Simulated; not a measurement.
# AgNO3: the cost of one run

All numbers are computed with an electronic-structure code, driven from Python. The levels of theory stand in the script.

**1. Starting point**

Symmetry: R3m, No. 160, trigonal system. The conventional cell has a = 5.196 Å, b = 5.196 Å, c = 8.490 Å, α = 90.00°, β = 90.00°, γ = 120.00°. Ag (site symmetry 3m) is surrounded by 9 O at 2.73 to 2.74 Å and 3 N at 3.10 Å. N (site symmetry 3m) is surrounded by 3 O at 1.20 Å. O (site symmetry m) is surrounded by 1 N at 1.20 Å.

No structure file is read: the coordinates are typed or built in the script.

**2. Script**

nc_paw.py

```python
'''Two kinds of potentials on AgNO3.'''

import dft as az
from ase import Atoms
import numpy as np


def count_gap(report):
    # lowest empty less highest filled band, counting bands; zero where they overlap
    return max(report.get('gap_by_band_count_ev') or 0.0, 0.0)


def main() -> None:
    atoms = Atoms(
        ['Ag', 'N', 'O', 'O', 'O'],
        scaled_positions=[
            (0.0, 0.0, 0.0),
            (0.4269, 0.4269, 0.4269),
            (0.5573, 0.1571, 0.5573),
            (0.5573, 0.5573, 0.1571),
            (0.1571, 0.5573, 0.5573),
        ],
        cell=[
            (2.598, 1.499956, 2.83),
            (-2.598, 1.499956, 2.83),
            (0.0, -2.999912, 2.83),
        ],
        pbc=True,
    )
    crystal = az.Crystal.from_ase(atoms)

    setup = (
        crystal.calculation()
        .functional('lda')
        .kpoints(mesh=(6, 6, 6))
        .occupations('Fixed')
        .stress()
        .forces()
        .band_table()
    )
    variants = {
        'PAW': setup.pseudopotentials('paw'),
        'norm-conserving': setup.pseudopotentials('nc'),
    }
    # totals differ by the cores that each treatment holds, so compare what does not depend on them
    rows = []
    for label, variant in variants.items():
        rep = variant.run().report
        levels = np.array(rep['eigenvalues_ev'][0]) - rep['fermi_energy_ev']
        print(label, 'levels at the first k-point near E_F:', np.round(levels[np.abs(levels) < 5], 3))
        rows.append((label, rep['n_electrons'], np.trace(rep['stress_gpa']) / 3, float(np.abs(rep['forces_ev_ang']).max()), count_gap(rep)))
    print('     treatment  electrons in bands           P GPa  max force component eV/A  gap by band count eV')
    for row in rows:
        print(f'{str(row[0]):>14s}  {row[1]:18.1f}  {row[2]:14.3f}  {row[3]:24.4f}  {row[4]:20.3f}')


if __name__ == '__main__':
    main()
```

**3. The input behind the calls**

The engine receives this input (first run):

```yaml
crystal:
  lattice:
    - [2.598, 1.499956, 2.83]
    - [-2.598, 1.499956, 2.83]
    - [0.0, -2.999912, 2.83]
  atoms:
    - { symbol: Ag, position: [0.0, 0.0, 0.0] }
    - { symbol: "N", position: [0.4269, 0.4269, 0.4269] }
    - { symbol: O, position: [0.5573, 0.15710000000000002, 0.5573] }
    - { symbol: O, position: [0.5573, 0.5573, 0.15710000000000002] }
    - { symbol: O, position: [0.15710000000000002, 0.5573, 0.5573] }
kpoints:
  mp_grid:
    grid: [6, 6, 6]
hamiltonian:
  xc: lda
  pseudopotentials:
    kind: paw
scf:
  occupations:
    method: fixed
output:
  forces: true
  stress: true
  eigenvalues: true
```

**4. Running it**

On the command line:

```console
python nc_paw.py
```

Q: Estimate wall time and peak memory on 1 thread of Arm Neoverse V1, shared host.

About 26 s, with a peak of 0.49 GiB.
